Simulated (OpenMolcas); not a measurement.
# C8H11N (N-ethylaniline): a chain of runs

We compute a single-point energy (singlet C8H11N, HF/ANO-RCC-MB), then a single-point energy (singlet C8H11N, CASSCF(6,6)/ANO-RCC-VDZ), then the energy (singlet C8H11N, CASPT2(6,6)/ANO-RCC-VDZ), then the energy (triplet C8H11N, CASPT2(6,6)/ANO-RCC-VDZ) of C8H11N. 

The calculation is run with OpenMolcas 26.06.

**1. The structure to begin with**

C8H11N has 20 atoms, charge 0, and is taken as a singlet. SMILES: `CCNc1ccccc1`. The coordinates come from a GFN2-xTB relaxation. This is one conformer, not always the lowest.

Some bond lengths: C1–C2 1.531 Å, C2–N3 1.443 Å, N3–C4 1.379 Å, C4–C5 1.396 Å, C5–C6 1.382 Å, C6–C7 1.384 Å, C7–C8 1.386 Å, C4–C9 1.399 Å, C8–C9 1.379 Å, C1–H10 1.088 Å, C1–H11 1.087 Å, C1–H12 1.088 Å, C2–H13 1.094 Å, C2–H14 1.092 Å, N3–H15 1.010 Å, C5–H16 1.079 Å. Some angles: C1–C2–N3 113.5°, C2–N3–C4 123.6°, N3–C4–C5 123.1°, N3–C4–C9 118.7°, C5–C4–C9 118.1°, C4–C5–C6 120.5°, C5–C6–C7 120.9°, C6–C7–C8 119.1°, C7–C8–C9 120.4°, C4–C9–C8 121.0°.

**2. A single-point energy at HF/ANO-RCC-MB (DKH2) (run 1)**

step1.inp reads:

```
&GATEWAY
 Coord
 20
 bohr
 C      2.41229209    -0.08337472    -4.59296045
 C      2.46785004    -2.22477457    -2.64845116
 N      2.39687192    -1.35325178    -0.06640498
 C      0.29111231    -0.28725727     1.03912260
 C     -2.15528934    -0.63039374     0.11092692
 C     -4.20668153     0.36517068     1.38420549
 C     -3.88625957     1.72186175     3.59664014
 C     -1.46667314     2.07839638     4.53188450
 C      0.59207009     1.09638130     3.27207968
 H      4.04125491     1.14800862    -4.35147235
 H      2.44655282    -0.85139721    -6.49755872
 H      0.70794810     1.04131468    -4.36129892
 H      4.20114463    -3.32722189    -2.87824186
 H      0.87286450    -3.49820431    -2.95842294
 H      4.04265330    -0.60886976     0.55132760
 H     -2.47045786    -1.67939961    -1.60844039
 H     -6.08266935     0.07740318     0.62946777
 H     -5.49829044     2.49436290     4.57922214
 H     -1.18196700     3.13681309     6.25501237
 H      2.47571130     1.38445115     4.01334365
 Basis = ANO-RCC-MB
 Group = NoSym

&SEWARD

&SCF
 PrOrbitals = 1 1
```

Started as:

```bash
$ export MOLCAS_MEM=1860
$ pymolcas step1.inp > step1.log
```

What it wrote:

```text
--- Start Module: gateway ---
[...]
--- Stop Module: gateway /rc=_RC_ALL_IS_WELL_ ---
--- Start Module: seward ---
[...]
      Basis functions           56
--- Stop Module: seward /rc=_RC_ALL_IS_WELL_ ---
[...]
--- Start Module: scf ---
[...]
       Convergence after  11 Iterations
[...]
::    Total SCF energy                               -363.5053520197
[...]
      Total spin, S                                     0.0000000000
[...]
      Total electronic charge=   66.000000
      Total            charge=   -0.000000
[...]
      Dipole Moment (debye):
      Origin of the operator (angstrom)=   -0.1498    0.0210    0.3178
                   X=  1.3051E+00               Y=  9.9881E-02               Z= -1.0353E+00           Total=  1.6689E+00
      Quadrupole Moment (debye*angstrom):
[...]
--- Stop Module: scf /rc=_RC_ALL_IS_WELL_ ---
[...]
```

Run time: 17 s. Hardware: 1 thread of Arm Neoverse V1, shared host; peak memory 0.41 GiB.

**3. A single-point energy at CASSCF(6,6)/ANO-RCC-VDZ (DKH2, RICD fitting) (run 2)**

step2.input reads:

```
* C8H11N CASSCF
&GATEWAY
Coord
20
bohr
C      2.41229209    -0.08337472    -4.59296045
C      2.46785004    -2.22477457    -2.64845116
N      2.39687192    -1.35325178    -0.06640498
C      0.29111231    -0.28725727     1.03912260
C     -2.15528934    -0.63039374     0.11092692
C     -4.20668153     0.36517068     1.38420549
C     -3.88625957     1.72186175     3.59664014
C     -1.46667314     2.07839638     4.53188450
C      0.59207009     1.09638130     3.27207968
H      4.04125491     1.14800862    -4.35147235
H      2.44655282    -0.85139721    -6.49755872
H      0.70794810     1.04131468    -4.36129892
H      4.20114463    -3.32722189    -2.87824186
H      0.87286450    -3.49820431    -2.95842294
H      4.04265330    -0.60886976     0.55132760
H     -2.47045786    -1.67939961    -1.60844039
H     -6.08266935     0.07740318     0.62946777
H     -5.49829044     2.49436290     4.57922214
H     -1.18196700     3.13681309     6.25501237
H      2.47571130     1.38445115     4.01334365
Basis
ANO-RCC-MB
Group
NoSym
&SEWARD
&RASSCF
FileOrb
$CurrDir/step1.ScfOrb
Spin
1
Nactel
6 0 0
Inactive
30
Ras2
6
OrbListing
Nothing
>>> COPY $Project.RunFile RUNFIL1
>>> COPY $Project.RasOrb INPORB
&GATEWAY
Coord
20
bohr
C      2.41229209    -0.08337472    -4.59296045
C      2.46785004    -2.22477457    -2.64845116
N      2.39687192    -1.35325178    -0.06640498
C      0.29111231    -0.28725727     1.03912260
C     -2.15528934    -0.63039374     0.11092692
C     -4.20668153     0.36517068     1.38420549
C     -3.88625957     1.72186175     3.59664014
C     -1.46667314     2.07839638     4.53188450
C      0.59207009     1.09638130     3.27207968
H      4.04125491     1.14800862    -4.35147235
H      2.44655282    -0.85139721    -6.49755872
H      0.70794810     1.04131468    -4.36129892
H      4.20114463    -3.32722189    -2.87824186
H      0.87286450    -3.49820431    -2.95842294
H      4.04265330    -0.60886976     0.55132760
H     -2.47045786    -1.67939961    -1.60844039
H     -6.08266935     0.07740318     0.62946777
H     -5.49829044     2.49436290     4.57922214
H     -1.18196700     3.13681309     6.25501237
H      2.47571130     1.38445115     4.01334365
Basis
ANO-RCC-VDZ
Group
NoSym
RICD
&SEWARD
>>> COPY $Project.RunFile RUNFIL2
&EXPBAS
&RASSCF
FileOrb
$Project.ExpOrb
Spin
1
Nactel
6 0 0
Inactive
30
Ras2
6
OrbListing
Nothing
```

Started as:

```bash
$ export MOLCAS_MEM=1860
$ pymolcas step2.input > step2.log
```

What it wrote:

```text
--- Start Module: gateway ---
[...]
      Basis functions           56
[...]
      Number of active orbitals                  6
[...]
      Spin quantum number                      0.0
[...]
      Active orbitals                            6
[...]
      Number of CSFs                           175
[...]
      Number of root(s) required                 1
[...]
      Convergence after 10 iterations
[...]
      printout of CI-coefficients larger than  0.05 for root  1
      energy=    -363.589184
      conf/sym  111111     Coeff  Weight
             1  222000  -0.93266 0.86986
            11  220200   0.06477 0.00420
            12  220ud0   0.07438 0.00553
            13  220020   0.13066 0.01707
            17  2ud200   0.07333 0.00538
            18  2udud0   0.06910 0.00478
[...]
      Natural orbitals and occupation numbers for root  1
      sym 1:   1.955750   1.888330   1.885743   0.115078   0.111784   0.043315
      ************************************************************************************************************************
      *                                                    Final results                                                     *
[...]
::    RASSCF root number  1 Total energy:   -363.58918377
[...]
      Basis functions          103
[...]
      Convergence after 10 iterations
[...]
      Natural orbitals and occupation numbers for root  1
      sym 1:   1.960518   1.903602   1.901475   0.100863   0.096203   0.037338
      ************************************************************************************************************************
      *                                                    Final results                                                     *
[...]
::    RASSCF root number  1 Total energy:   -363.94593283
[...]
      Total electronic charge=   66.000000
      Total            charge=   -0.000000
[...]
```

Wall time 25 s (1 thread of Arm Neoverse V1, shared host); peak memory 0.41 GiB.

Run 3 isn't shown in full; the table further down has it.

**4. The triplet: the energy at CASPT2(6,6)/ANO-RCC-VDZ (DKH2, RICD fitting, ipea shift 0.25 Eh, pt2 variant SS) (run 4)**

step4.inp reads:

```
>>> EXPORT MOLCAS_PRINT=2

&gateway
  coord
  20
  angstrom
  C        1.276530      -0.044120      -2.430490
  C        1.305930      -1.177300      -1.401500
  N        1.268370      -0.716110      -0.035140
  C        0.154050      -0.152010       0.549880
  C       -1.140530      -0.333590       0.058700
  C       -2.226080       0.193240       0.732490
  C       -2.056520       0.911170       1.903260
  C       -0.776130       1.099840       2.398170
  C        0.313310       0.580180       1.731510
  H        2.138540       0.607500      -2.302700
  H        1.294660      -0.450540      -3.438360
  H        0.374630       0.551040      -2.307900
  H        2.223150      -1.760690      -1.523100
  H        0.461900      -1.851170      -1.565530
  H        2.139280      -0.322200       0.291750
  H       -1.307310      -0.888700      -0.851150
  H       -3.218810       0.040960       0.333100
  H       -2.909570       1.319960       2.423220
  H       -0.625470       1.659930       3.310010
  H        1.310090       0.732620       2.123770
  basis = ANO-RCC-VDZ
  group = NoSym
  ricd

&seward

&rasscf
  fileorb = $CurrDir/step2.RasOrb
  spin = 3
  nactel = 6 0 0
  inactive = 30
  ras2 = 6
  orblisting = Nothing

&caspt2
  imaginary = 0.2
```

Started as:

```bash
$ export MOLCAS_MEM=1860
$ pymolcas step4.inp > step4.log
```

What it wrote:

```text
--- Start Module: gateway ---
[...]
--- Stop Module: gateway /rc=_RC_ALL_IS_WELL_ ---
[...]
      Basis functions          103
[...]
      Number of active orbitals                  6
[...]
      Spin quantum number                      1.0
[...]
      Active orbitals                            6
[...]
      Number of CSFs                           189
[...]
      Number of root(s) required                 1
[...]
      Convergence after 12 iterations
[...]
      printout of CI-coefficients larger than  0.05 for root  1
      energy=    -363.800212
      conf/sym  111111     Coeff  Weight
             2  22u0u0  -0.76409 0.58384
             4  2u2u00  -0.53526 0.28650
             9  u2200u  -0.19059 0.03632
            14  2udu0u  -0.06080 0.00370
            37  u2u200   0.05411 0.00293
            56  2u0u20  -0.11351 0.01288
[...]
      Natural orbitals and occupation numbers for root  1
      sym 1:   1.908381   1.613965   1.315133   0.389241   0.683984   0.089296
      ************************************************************************************************************************
      *                                                    Final results                                                     *
[...]
::    RASSCF root number  1 Total energy:   -363.80021239
[...]
      Total electronic charge=   66.000000
      Total            charge=   -0.000000
[...]
      Dipole Moment (debye):
      Origin of the operator (angstrom)=   -0.1498    0.0210    0.3178
                   X=  8.4680E-01               Y=  3.8682E-01               Z= -9.0859E-01           Total=  1.3009E+00
      Quadrupole Moment (debye*angstrom):
[...]
      E2 (Variational):          -0.7284678797
      Total energy:            -364.5286802715
[...]
      Reference weight:           0.78720
[...]
::    CASPT2 Root  1     Total energy:   -364.52868027
[...]
```

Wall time 12 s (1 thread of Arm Neoverse V1, shared host); peak memory 0.084 GiB.

**5. All runs side by side**

```tsv
run	level	integral approximation	active rule	partner	energy (Eh)	dipole moment (D) of the reference	wall time
1	HF/ANO-RCC-MB (DKH2)	none	–	base	-363.505352	1.67	17 s
2	CASSCF(6,6)/ANO-RCC-VDZ (DKH2, RICD fitting)	RICD	frontier window	base	-363.945933	1.41	25 s
3	CASPT2(6,6)/ANO-RCC-VDZ (DKH2, RICD fitting, ipea shift 0.25 Eh, pt2 variant SS)	RICD	frontier window	base	-364.684823	1.41	9.6 s
4	CASPT2(6,6)/ANO-RCC-VDZ (DKH2, RICD fitting, ipea shift 0.25 Eh, pt2 variant SS)	RICD	frontier window	triplet	–	–	12 s
```

**6. Outcome**

| quantity | value |
| --- | --- |
| run 3, CASPT2(6,6)/ANO-RCC-VDZ: total energy | -364.68482 Eh |
| run 3, CASPT2(6,6)/ANO-RCC-VDZ: dipole moment (CASSCF density) | 1.41 D |

In run 1 the basis is minimal, so the values are rough. All runs together took 63 s, the longest 25 s. 1 of the 4 runs ended normally but are set aside, since settings or state are in doubt.
